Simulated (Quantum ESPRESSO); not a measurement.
# MoSe (P3m1) in Quantum ESPRESSO: notebook, part 3 of 3

Quantum ESPRESSO 7.5. The steps go on from the part before.

## 5. Phonons, LDA

File pw.in:

```
&CONTROL
  calculation = 'scf'
  prefix = 'pwscf'
  outdir = './tmp'
  pseudo_dir = './pseudo'
  tprnfor = .true.
  tstress = .true.
  disk_io = 'low'
/
&SYSTEM
  ibrav = 0
  celldm(1) = 8
  nat = 2
  ntyp = 2
  ecutwfc = 86
  nbnd = 22
  occupations = 'smearing'
  smearing = 'fd'
  degauss = 0.00367493
/
&ELECTRONS
  conv_thr = 4d-10
  electron_maxstep = 120
  mixing_beta = 0.5
/
ATOMIC_SPECIES
Mo    95.9500 Mo.upf
Se    78.9710 Se.upf
CELL_PARAMETERS alat
  0.8198266380551   0.0000000000000   0.0000000000000
 -0.4099133202086   0.7099906959502   0.0000000000000
  0.0000000000000   0.0000000000000   1.0329231989550
ATOMIC_POSITIONS crystal
Mo     0.6666666700    0.3333333300    0.0254445500
Se     0.3333333300    0.6666666700    0.1184304700
K_POINTS automatic
8 8 6 0 0 1
```

File scf2.in:

```
&CONTROL
  calculation = 'scf'
  prefix = 'pwscf'
  outdir = './tmp'
  pseudo_dir = './pseudo'
  tprnfor = .true.
  tstress = .true.
  disk_io = 'low'
/
&SYSTEM
  ibrav = 0
  celldm(1) = 8
  nat = 2
  ntyp = 2
  ecutwfc = 86
  nbnd = 22
  occupations = 'smearing'
  smearing = 'fd'
  degauss = 0.00367493
/
&ELECTRONS
  conv_thr = 1d-13
  electron_maxstep = 120
  mixing_beta = 0.5
  startingpot = 'file'
  startingwfc = 'file'
/
ATOMIC_SPECIES
Mo    95.9500 Mo.upf
Se    78.9710 Se.upf
CELL_PARAMETERS alat
  0.8198266380551   0.0000000000000   0.0000000000000
 -0.4099133202086   0.7099906959502   0.0000000000000
  0.0000000000000   0.0000000000000   1.0329231989550
ATOMIC_POSITIONS crystal
Mo     0.6666666700    0.3333333300    0.0254445500
Se     0.3333333300    0.6666666700    0.1184304700
K_POINTS automatic
8 8 6 0 0 1
```

File ph.in:

```
phonons of MoSe
&INPUTPH
  prefix = 'pwscf'
  outdir = './tmp'
  tr2_ph = 1d-18
  fildyn = 'dyn'
  niter_ph = 90
  alpha_mix(1) = 0.4
/
0.0000000000 0.0000000000 0.0000000000
```

File dynmat.in:

```
&INPUT
  fildyn = 'dyn'
  asr = 'crystal'
  filout = 'dynmat.disp'
  fileig = 'dynmat.eig'
/
```

Potentials or basis: PseudoDojo 0.4.1 SR LDA standard.

Run with:

```
$ OMP_NUM_THREADS=1 pw.x -in pw.in > pw.out
$ OMP_NUM_THREADS=1 pw.x -in scf2.in > scf2.out
$ OMP_NUM_THREADS=1 ph.x -in ph.in > ph.out
$ OMP_NUM_THREADS=1 dynmat.x -in dynmat.in > dynmat.out
```

pw.out:

```text
This program is part of the open-source Quantum ESPRESSO suite
     for quantum simulation of materials; please cite
[... 9 lines left out ...]
     --------------------
     sticks:   dense  smooth     PW     G-vecs:    dense   smooth      PW
     Sum        1027    1027    295                33199    33199    5157

     Using Slab Decomposition

     bravais-lattice index     =            0
     lattice parameter (alat)  =       8.0000  a.u.
     unit-cell volume          =     307.8312 (a.u.)^3
     number of atoms/cell      =            2
     number of atomic types    =            2
     number of electrons       =        30.00
     number of Kohn-Sham states=           22
     kinetic-energy cutoff     =      86.0000  Ry
     charge density cutoff     =     344.0000  Ry
     scf convergence threshold =      4.0E-10
     mixing beta               =       0.5000
     number of iterations used =            8  plain     mixing
     Exchange-correlation= SLA  PW   NOGX NOGC
                           (   1   4   0   0   0   0   0)

     celldm(1)=   8.000000  celldm(2)=   0.000000  celldm(3)=   0.000000
     celldm(4)=   0.000000  celldm(5)=   0.000000  celldm(6)=   0.000000

     crystal axes: (cart. coord. in units of alat)
               a(1) = (   0.819827   0.000000   0.000000 )
               a(2) = (  -0.409913   0.709991   0.000000 )
               a(3) = (   0.000000   0.000000   1.032923 )

     reciprocal axes: (cart. coord. in units 2 pi/alat)
               b(1) = (  1.219770  0.704235 -0.000000 )
               b(2) = (  0.000000  1.408469  0.000000 )
               b(3) = (  0.000000 -0.000000  0.968126 )

     PseudoPot. # 1 for Mo read from file:
     Mo.upf
     Pseudo is Norm-conserving + core correction, Zval = 14.0
     Generated using ONCVPSP code by D. R. Hamann
     Using radial grid of 1602 points,  6 beta functions with:
                l(1) =   0
                l(2) =   0
                l(3) =   1
                l(4) =   1
                l(5) =   2
                l(6) =   2

     PseudoPot. # 2 for Se read from file:
     Se.upf
     Pseudo is Norm-conserving + core correction, Zval = 16.0
     Generated using ONCVPSP code by D. R. Hamann
     Using radial grid of 1198 points,  6 beta functions with:
                l(1) =   0
                l(2) =   0
                l(3) =   1
                l(4) =   1
                l(5) =   2
                l(6) =   2

     atomic species   valence    mass     pseudopotential
     Mo               14.00    95.95000     Mo( 1.00)
     Se               16.00    78.97100     Se( 1.00)

      6 Sym. Ops. (no inversion) found

   Cartesian axes

     site n.     atom                  positions (alat units)
         1        Mo     tau(   1) = (   0.4099133   0.2366636   0.0262823  )
         2        Se     tau(   2) = (  -0.0000000   0.4733271   0.1223296  )

     number of k points=    45  Fermi-Dirac smearing, width (Ry)=  0.0037
                       cart. coord. in units 2pi/alat
        k(    1) = (   0.0000000   0.0000000   0.0806772), wk =   0.0104167
        k(    2) = (   0.0000000   0.0000000   0.2420315), wk =   0.0104167
        k(    3) = (   0.0000000   0.0000000   0.4033859), wk =   0.0104167
        k(    4) = (   0.0000000   0.1760586   0.0806772), wk =   0.0312500
        k(    5) = (   0.0000000   0.1760586   0.2420315), wk =   0.0312500
        k(    6) = (   0.0000000   0.1760586   0.4033859), wk =   0.0312500
[... 37 lines left out ...]
        k(   44) = (  -0.1524713  -0.6162053   0.2420315), wk =   0.0625000
        k(   45) = (  -0.1524713  -0.6162053   0.4033859), wk =   0.0625000

     Dense  grid:    33199 G-vectors     FFT dimensions: (  40,  40,  50)

     Initial potential from superposition of free atoms

     starting charge      29.9988, renormalised to      30.0000
     Starting wfcs are   19 randomized atomic wfcs +    3 random wfcs

     Self-consistent Calculation

     iteration #  1     ecut=    86.00 Ry     beta= 0.50
     Davidson diagonalization with overlap
     ethr =  1.00E-02,  avg # of iterations =  6.2

     Threshold (ethr) on eigenvalues was too large:
     Diagonalizing with lowered threshold

     Davidson diagonalization with overlap
     ethr =  2.91E-04,  avg # of iterations =  3.4

     total energy              =    -382.63854618 Ry
     estimated scf accuracy    <       0.09456109 Ry

     iteration #  2     ecut=    86.00 Ry     beta= 0.50
     Davidson diagonalization with overlap
     ethr =  3.15E-04,  avg # of iterations =  2.3
[... 43 lines left out ...]
     total energy              =    -382.65510461 Ry
     estimated scf accuracy    <          2.8E-09 Ry

     iteration #  9     ecut=    86.00 Ry     beta= 0.50
     Davidson diagonalization with overlap
     ethr =  9.44E-12,  avg # of iterations =  2.5

     End of self-consistent calculation

          k = 0.0000 0.0000 0.0807 (  4183 PWs)   bands (ev):

   -48.8908 -38.0243 -38.0243 -37.8749 -37.8684 -37.8684 -23.4844 -23.4844
   -22.8692  -4.2731   4.7798   4.7798   6.5175  10.4101  11.2687  11.2687
    15.6232  18.2705  19.3939  19.3939  22.6419  22.9275

          k = 0.0000 0.0000 0.2420 (  4140 PWs)   bands (ev):

   -48.8908 -38.0243 -38.0243 -37.8748 -37.8684 -37.8684 -23.4843 -23.4843
   -22.8716  -4.2392   4.7880   4.7880   6.1751  10.9838  11.2134  11.2134
    15.7889  18.0693  19.3815  19.3815  22.0988  23.0078
[... 253 lines left out ...]
          k =-0.1525-0.6162 0.4034 (  4158 PWs)   bands (ev):

   -48.8741 -38.0108 -37.9722 -37.8935 -37.8696 -37.8684 -23.8640 -23.6156
   -22.8367  -2.8201   4.9461   6.3397   7.2685  10.3850  10.7596  11.6138
    13.5935  14.2699  15.8266  19.3024  21.8404  22.8667

     the Fermi energy is    11.1433 ev

!    total energy              =    -382.65510461 Ry
     estimated scf accuracy    <          1.7E-10 Ry
     smearing contrib. (-TS)   =      -0.00232650 Ry
     internal energy E=F+TS    =    -382.65277811 Ry

     The total energy is F=E-TS. E is the sum of the following terms:
     one-electron contribution =    -259.76023145 Ry
     hartree contribution      =     137.86455551 Ry
     xc contribution           =     -68.90269212 Ry
     ewald contribution        =    -191.85441004 Ry

     convergence has been achieved in   9 iterations

     Forces acting on atoms (cartesian axes, Ry/au):

     atom    1 type  1   force =     0.00000000    0.00000000   -0.22650522
     atom    2 type  2   force =     0.00000000    0.00000000    0.22650522

     Total force =     0.320327     Total SCF correction =     0.000015

     Computing stress (Cartesian axis) and pressure

          total   stress  (Ry/bohr**3)                   (kbar)     P=      623.80
   0.00634932   0.00000000   0.00000000          934.02        0.00        0.00
   0.00000000   0.00634932   0.00000000            0.00      934.02        0.00
   0.00000000   0.00000000   0.00002278            0.00        0.00        3.35

=------------------------------------------------------------------------------=
   JOB DONE.
=------------------------------------------------------------------------------=
```

scf2.out:

```text
This program is part of the open-source Quantum ESPRESSO suite
     for quantum simulation of materials; please cite
[... 9 lines left out ...]
     --------------------
     sticks:   dense  smooth     PW     G-vecs:    dense   smooth      PW
     Sum        1027    1027    295                33199    33199    5157
[... 451 lines left out ...]
   0.00634939   0.00000000   0.00000000          934.03        0.00        0.00
   0.00000000   0.00634939  -0.00000000            0.00      934.03       -0.00
   0.00000000   0.00000000   0.00002297            0.00        0.00        3.38

=------------------------------------------------------------------------------=
   JOB DONE.
=------------------------------------------------------------------------------=
```

It took 20 min on 1 thread of Arm Neoverse V2, shared host; peak memory 0.12 GiB.

What came out:

```
Free energy                   : -5206.2879 eV
Pressure                      : 62.4 GPa
Largest force                 : 5.824 eV/Å
Band gap on the k mesh        : none (metal or under the smearing width)
Highest phonon frequency at Γ : 608 cm⁻¹
Most unstable mode            : 370i cm⁻¹
```

Forces on the atoms (eV/Å):
```
Mo   0.000  0.000 -5.824
Se   0.000  0.000  5.824
```

Stress tensor (GPa, compression positive):
```
93.40  0.00  0.00
 0.00 93.40  0.00
 0.00  0.00  0.34
```

Phonon frequencies in cm⁻¹ (negative: imaginary):
```
              q point           frequencies
(0.000, 0.000, 0.000)  -370 -1 -1 1 608 608
```

Optical modes at Γ, degenerate ones joined:
| cm⁻¹ | components | symmetry | active in |
| --- | --- | --- | --- |
| 370i | 1 | A1 | IR and Raman |
| 608 | 2 | E | IR and Raman |

Caveat: the atoms weren't relaxed first, which shifts the frequencies; the mesh is thin for the phonons of a metal; some modes are imaginary; the cell is more than 3 GPa from zero pressure, which shifts response properties; the pressure on the cell as given is tens of GPa; forces of over 1 eV/Å show positions far from the minimum, so gaps and moduli don't describe the material at rest.

## 6. Overview

```csv
k mesh,mesh quality,gap on the mesh (eV),pressure (GPa),largest force (eV/Å)
"4 × 4 × 2, shifted",coarse,none,65.2,5.31
"4 × 4 × 4, shifted",coarse,none,64.7,5.25
"6 × 6 × 4, shifted",coarse,none,62.8,5.71
"8 × 8 × 6, shifted",not flagged,none,62.4,5.82
```

Alike in all rows: task phonons; level LDA; potentials or basis PseudoDojo 0.4.1 SR LDA standard; no spin polarisation; cell as given; cutoff (eV) 1170; smearing fermi-dirac 0.05 eV.

Caveats: some runs use coarse meshes; the atoms weren't relaxed first, which shifts the frequencies; the mesh is thin for the phonons of a metal; some modes are imaginary; the cell is more than 3 GPa from zero pressure, which shifts response properties; the pressure on the cell as given is tens of GPa; forces of over 1 eV/Å show positions far from the minimum, so gaps and moduli don't describe the material at rest.

Absolute energies hang on the potentials; compare differences alone.
